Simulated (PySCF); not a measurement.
# [IrH2]+: singlet, from a bent start

The task is one start of a wider search on [IrH2]+: the singlet, from a bent start. It is relaxed, tested by its Hessian and followed downhill if it is a saddle.

The runs use PySCF 2.14.0; PBE0, basis Ir def2-TZVP with ECP60, H def2-TZVP, scalar-relativistic core potentials, no spin–orbit coupling, density fitting.

## Step 1: The starting structure

3 atoms, charge 1, spin multiplicity 1.

Bond lengths: Ir1–H2 1.509 Å, Ir1–H3 1.509 Å. Angles: H2–Ir1–H3 110.0°.

Coordinates in bohr (charge 1 multiplicity 1):
```
Ir    0.0000    0.0000    0.0000
H     2.3363    0.0000    1.6357
H    -2.3363    0.0000    1.6357
```

## Step 2: The SCF at the typed geometry

One driver script runs all steps and calls PySCF; scf.py shows how it sets up the SCF of each step. The optimiser is the driver's own. After this first run the driver tries any further starts and a stability analysis.

scf.py

```python
from pyscf import gto, scf, dft
mol = gto.M(atom='''
Ir     0.000000     0.000000     0.000000
H      1.236300     0.000000     0.865600
H     -1.236300     0.000000     0.865600''',
    basis={'Ir': 'def2-TZVP', 'H': 'def2-TZVP'},
    ecp={'Ir': 'def2-TZVP'},
    charge=1, spin=0)
mf = dft.RKS(mol, xc='PBE0')
mf.grids.atom_grid = (50, 194)
aux = {'Ir': 'def2-universal-JKFIT', 'H': 'def2-universal-JKFIT'}
mf = mf.density_fit(auxbasis=aux)
mf.conv_tol = 1e-08
mf.diis_space = 10
mf.max_cycle = 60
mf.init_guess = 'minao'
mf.verbose = 4
mf.kernel()
```

Command:

```
> OMP_NUM_THREADS=2 python axn.py task.json out
```

The log of the run:

```text
init E= -89.4563381307402
  HOMO = -0.637281445288256  LUMO = -0.567249910168071  gap/eV = 1.90566
cycle= 1 E= -105.019560409294  delta_E= -15.6  |g|= 0.62  |ddm|= 7.07
  HOMO = -0.401163852691317  LUMO = -0.337649318523395  gap/eV = 1.72832
cycle= 2 E= -104.878448662911  delta_E= 0.141  |g|= 1.04  |ddm|= 0.956
  HOMO = -0.541990900333852  LUMO = -0.446079921086413  gap/eV = 2.60987
cycle= 3 E= -105.102681395412  delta_E= -0.224  |g|= 0.0746  |ddm|= 0.662
  HOMO = -0.544013273925225  LUMO = -0.445678744805075  gap/eV = 2.67582
cycle= 4 E= -105.103633095681  delta_E= -0.000952  |g|= 0.0529  |ddm|= 0.0906
  HOMO = -0.544734002892078  LUMO = -0.445256871190515  gap/eV = 2.70691
cycle= 5 E= -105.104232143835  delta_E= -0.000599  |g|= 0.0085  |ddm|= 0.0422
  HOMO = -0.54643040978793  LUMO = -0.446059651795608  gap/eV = 2.73123
cycle= 6 E= -105.104278734695  delta_E= -4.66e-05  |g|= 0.00184  |ddm|= 0.0235
  HOMO = -0.546769594446822  LUMO = -0.44591137320436  gap/eV = 2.74449
cycle= 7 E= -105.104292091235  delta_E= -1.34e-05  |g|= 0.00109  |ddm|= 0.0173
  HOMO = -0.546879639017806  LUMO = -0.445556638810718  gap/eV = 2.75714
cycle= 8 E= -105.104295540999  delta_E= -3.45e-06  |g|= 0.000181  |ddm|= 0.0139
  HOMO = -0.546899994462124  LUMO = -0.44557392386228  gap/eV = 2.75722
cycle= 9 E= -105.104295553034  delta_E= -1.2e-08  |g|= 1.34e-05  |ddm|= 0.000258
  HOMO = -0.546900927006783  LUMO = -0.445577092230313  gap/eV = 2.75716
cycle= 10 E= -105.104295553142  delta_E= -1.08e-10  |g|= 4.57e-06  |ddm|= 7.97e-05
  HOMO = -0.546900287208927  LUMO = -0.44557581087152  gap/eV = 2.75718
Extra cycle  E= -105.10429555316  delta_E= -1.74e-11  |g|= 4.46e-06  |ddm|= 1.37e-05
converged SCF energy = -105.10429555316
```

This step, with its further starts and checks, needed 3.8 s of wall time on 2 threads of Intel Xeon Platinum 8488C (Sapphire Rapids), shared host.

The starts that the driver tried:

```tsv
start	energy (Eh)
the minimal-basis guess	-105.104296
a thermally smeared density	-105.104296
a smeared PBE density	-105.104296
```

The test of internal stability and the other starts found no lower closed-shell solution.

## Step 3: Relaxation: bent start, singlet

The program finds C2v symmetry in the start, which this walk keeps.

scf.py: that of step 2 with these lines changed.

```diff
@@ -3,3 +3,3 @@
-Ir     0.000000     0.000000     0.000000
-H      1.236300     0.000000     0.865600
-H     -1.236300     0.000000     0.865600''',
+Ir     0.000000     0.000000    -0.008948
+H      1.236300    -0.000000     0.856652
+H     -1.236300     0.000000     0.856652''',
@@ -16 +15,0 @@
-mf.init_guess = 'minao'
```

Steps of the walk:

```tsv
step	energy (Eh)	change (kJ/mol)	largest symmetric gradient (Eh/bohr)
0	-105.104296	0.00	0.02543
1	-105.106545	-5.91	0.00924
2	-105.107868	-9.38	0.00679
3	-105.108420	-10.83	0.00752
4	-105.109403	-13.41	0.00556
5	-105.109669	-14.11	0.00580
6	-105.109736	-14.28	0.00115
7	-105.109739	-14.29	0.00001
```

The walk took 6.8 s.

After 7 steps and 14.3 kJ/mol it ends at C2v: Ir–H 1.525 Å (×2); H–Ir–H 75.6°.

## Step 4: Hessian and properties

The point is checked on the finer grid, and tightened if its gradient asks for it. The Hessian and the dipole derivatives come from central differences of analytic gradients, with steps of 0.02 bohr.

scf.py: that of step 3 with these lines changed.

```diff
@@ -3,3 +3,3 @@
-Ir     0.000000     0.000000    -0.008948
-H      1.236300    -0.000000     0.856652
-H     -1.236300     0.000000     0.856652''',
+Ir     0.000000     0.000000    -0.012455
+H      0.934470    -0.000000     1.192331
+H     -0.934470     0.000000     1.192331''',
@@ -10 +10 @@
-mf.grids.atom_grid = (50, 194)
+mf.grids.atom_grid = (75, 302)
@@ -13 +13 @@
-mf.conv_tol = 1e-08
+mf.conv_tol = 1e-10
```

The driver hands on the density of the step before, so the log starts near convergence.

Log of the central SCF (cycles and frontier levels):

```text
init E= -105.109706262188
  HOMO = -0.545463098318493  LUMO = -0.448115698330861  gap/eV = 2.64896
cycle= 1 E= -105.109706262134  delta_E= 5.39e-11  |g|= 1.92e-05  |ddm|= 1.86e-05
  HOMO = -0.545468779805767  LUMO = -0.448120161670139  gap/eV = 2.64899
cycle= 2 E= -105.109706261933  delta_E= 2.01e-10  |g|= 3.63e-05  |ddm|= 3.47e-05
  HOMO = -0.54546494614007  LUMO = -0.448117055542398  gap/eV = 2.64897
cycle= 3 E= -105.109706262215  delta_E= -2.82e-10  |g|= 7.56e-07  |ddm|= 2.24e-05
  HOMO = -0.545465045334038  LUMO = -0.448117099661022  gap/eV = 2.64897
cycle= 4 E= -105.109706262215  delta_E= -2.98e-13  |g|= 3.93e-07  |ddm|= 1.58e-06
  HOMO = -0.5454650438414  LUMO = -0.448117040624157  gap/eV = 2.64897
Extra cycle  E= -105.109706262216  delta_E= -7.82e-13  |g|= 3.02e-07  |ddm|= 2.36e-06
converged SCF energy = -105.109706262216
```

The whole step took 10 s.

Geometry: C2v; Ir–H 1.525 Å (×2); H–Ir–H 75.6°.

Harmonic modes (main isotopes):

```
symmetry  ω (cm⁻¹)  IR (km/mol)  μ (u)     type
      a1       475          8.8   1.01     bend
      b2      2461         12.6   1.01  stretch
      a1      2468         47.8   1.01  stretch
```

All wavenumbers are real: a minimum.

Properties at this point:

| Item | Value |
| --- | --- |
| Dipole moment about the centre of mass | 0.56 D |
| Highest occupied level | -14.84 eV |
| Lowest empty level | -12.19 eV |
| Rotational constants | 9.577, 5.822, 3.621 cm⁻¹ |
| Zero-point energy | 32.3 kJ/mol |
| Principal polarisabilities | 14.0, 24.6, 24.7 bohr³ |
| Principal traceless quadrupole moments about the centre of mass | -1.39, 0.48, 0.91 D Å |
| Entropy at 298.15 K and 1 bar | 233.6 J/(mol K) |
| Heat capacity Cp at 298.15 K | 38.7 J/(mol K) |
| Enthalpy at 298.15 K above 0 K | 10.56 kJ/mol |
| Rotational symmetry number | 2 |

Charges (e) and bond orders:

```tsv
atom	Mulliken	Löwdin	polar tensor	Mayer order to Ir1
Ir1	0.69	0.78	0.90	–
H2,3	0.16	0.11	0.05	0.97
```

Outer orbital energies (eV). occupied: -64.16, -64.11, -63.26, -18.30, -17.82, -15.67, -15.04, -14.84; empty: -12.19, -8.02, -7.84, -5.81.

Mulliken populations on Ir1 (outside its core potential): s 2.43, p 6.06, d 7.81, f 0.01.

## Step 5: A spin-polarised start

A stability analysis found the closed shell of the lowest minimum unstable towards spin polarisation, so the unrestricted solution is followed.

The program finds C2v symmetry in the start, which may break. Threshold on the gradient: 0.0003 Eh/bohr, with a further test on the energy change.

scf.py: that of step 4 with these lines changed.

```diff
@@ -9,2 +9,2 @@
-mf = dft.RKS(mol, xc='PBE0')
-mf.grids.atom_grid = (75, 302)
+mf = dft.UKS(mol, xc='PBE0')
+mf.grids.atom_grid = (50, 194)
@@ -13 +13 @@
-mf.conv_tol = 1e-10
+mf.conv_tol = 1e-08
```

Steps of the walk:

```tsv
step	energy (Eh)	change (kJ/mol)	largest gradient (Eh/bohr)
0	-105.136464	0.00	0.01483
1	-105.137184	-1.89	0.00582
2	-105.137600	-2.98	0.00333
3	-105.137636	-3.08	0.00215
4	-105.137650	-3.11	0.00005
```

The walk took 4.6 s.

Positions (Å) and forces (eV/Å) along the way:

```
step 0
Ir   0.000   0.000  -0.012   0.000   0.000  -0.763
H    0.934   0.000   1.192   0.008   0.000   0.382
H   -0.934   0.000   1.192  -0.008   0.000   0.381
step 1
Ir   0.000   0.000  -0.035   0.000   0.000  -0.299
H    0.907   0.000   1.203  -0.073   0.000   0.149
H   -0.907   0.000   1.203   0.073   0.000   0.149
step 2
Ir   0.000   0.000  -0.066   0.000   0.000   0.171
H    0.858   0.000   1.219  -0.098   0.000  -0.086
H   -0.858   0.000   1.219   0.098   0.000  -0.086
step 3
Ir   0.000   0.000  -0.069   0.000   0.000   0.111
H    0.848   0.000   1.220  -0.054   0.000  -0.055
H   -0.848   0.000   1.220   0.054   0.000  -0.055
step 4
Ir   0.000   0.000  -0.070   0.000   0.000   0.002
H    0.839   0.000   1.221  -0.001   0.000  -0.001
H   -0.839   0.000   1.221   0.001   0.000  -0.001
```

After 4 steps and 3.1 kJ/mol it ends at C2v: Ir–H 1.540 Å (×2); H–Ir–H 66.1°.

## Step 6: Hessian and properties

The same treatment as at the point before.

scf.py: that of step 5 with these lines changed.

```diff
@@ -3,3 +3,3 @@
-Ir     0.000000     0.000000    -0.012455
-H      0.934470    -0.000000     1.192331
-H     -0.934470     0.000000     1.192331''',
+Ir    -0.000000    -0.000000    -0.013344
+H      0.839177     0.000000     1.277487
+H     -0.839176     0.000000     1.277487''',
@@ -10 +10 @@
-mf.grids.atom_grid = (50, 194)
+mf.grids.atom_grid = (75, 302)
@@ -13 +13 @@
-mf.conv_tol = 1e-08
+mf.conv_tol = 1e-10
```

SCF at the final geometry:

```text
init E= -105.137615984116
[... the frontier-level lines of each cycle are left out ...]
cycle= 1 E= -105.137615984082  delta_E= 3.37e-11  |g|= 1.19e-05  |ddm|= 1.42e-05
cycle= 2 E= -105.137615983951  delta_E= 1.31e-10  |g|= 2.13e-05  |ddm|= 2.29e-05
cycle= 3 E= -105.137615984146  delta_E= -1.95e-10  |g|= 4.73e-07  |ddm|= 1.45e-05
cycle= 4 E= -105.137615984147  delta_E= -3.41e-13  |g|= 2.86e-07  |ddm|= 1.04e-06
Extra cycle  E= -105.137615984147  delta_E= -4.55e-13  |g|= 2.56e-07  |ddm|= 9.68e-07
converged SCF energy = -105.137615984147  <S^2> = 0.95974104  2S+1 = 2.1997646
```

The whole step needed 20 s of wall time on 2 threads of Intel Xeon Platinum 8488C (Sapphire Rapids), shared host.

Geometry: C2v; Ir–H 1.540 Å (×2); H–Ir–H 66.1°.

Harmonic modes (main isotopes):

| ω (cm⁻¹) | IR (km/mol) | type |
| --- | --- | --- |
| 657 | 19.8 | bend |
| 2400 | 17.7 | stretch |
| 2407 | 65.8 | stretch |

Every mode is real; the point is a minimum.

Here the density breaks the symmetry of the frame, and no labels are given.

Constants and moments:

| Quantity | Value |
| --- | --- |
| Dipole moment about the centre of mass | 0.50 D |
| Highest occupied level | -15.43 eV |
| Lowest empty level | -11.30 eV |
| Rotational constants | 11.88, 5.072, 3.554 cm⁻¹ |
| Zero-point energy | 32.7 kJ/mol |
| Principal polarisabilities | 18.2, 24.4, 25.4 bohr³ |
| Principal traceless quadrupole moments about the centre of mass | -1.23, -0.68, 1.91 D Å |
| Entropy at 298.15 K and 1 bar | 231.8 J/(mol K) |
| Heat capacity Cp at 298.15 K | 37.1 J/(mol K) |
| Enthalpy at 298.15 K above 0 K | 10.26 kJ/mol |
| Rotational symmetry number | 2 |
| Spin squared ⟨S²⟩ | 0.960 |

Charges (e) and bond orders:

```
atom  Mulliken  Löwdin  polar tensor  spin (Mulliken)  Mayer order to Ir1
 Ir1      0.70    0.81          0.86             0.00                   –
H2,3      0.15    0.10          0.07             0.00                0.94
```

Mulliken populations on Ir1 (outside its core potential): s 2.65, p 6.06, d 7.59, f 0.01.

## Step 7: The points found, side by side

| spin | group | bonds | imaginary modes (cm⁻¹) | ΔE (kJ/mol) | with zero-point energy |
| --- | --- | --- | --- | --- | --- |
| broken-symmetry (Ms = 0) | C2v (density of lower symmetry) | Ir–H 1.540 Å (×2) | none | 0.0 | 0.0 |
| singlet | C2v | Ir–H 1.525 Å (×2) | none | 73.3 | 72.9 |

## Step 8: Results

| quantity | value |
| --- | --- |
| minimum | broken-symmetry (Ms = 0), C2v |
| geometry | Ir–H 1.540 Å (×2); H–Ir–H 66.1° |
| wavenumbers (cm⁻¹) | 657, 2400, 2407 |
| dipole moment (centre of mass) | 0.50 D |
| highest occupied, lowest empty level (either spin) | -15.43, -11.30 eV |
| polar-tensor charge of Ir1 | +0.86 e |
| zero-point energy | 32.7 kJ/mol |
| entropy at 298.15 K | 231.8 J/(mol K) |
| ⟨S²⟩ | 0.960 |

In words: The bent start keeps its C2v symmetry and ends in a minimum. The determinant is spin-contaminated (⟨S²⟩ = 0.96 against 0.00), so it is no pure spin state. The strongest infrared band lies at 2407 cm⁻¹ (stretch). Other starts or spin states, not run here, may lie lower. The determinant is spin-contaminated (⟨S²⟩ = 0.96, pure value 0.00). The SCF density has lower symmetry than the nuclear frame. Spin–orbit coupling, left out here, can matter for elements this heavy.

The search up to here took 47 s.
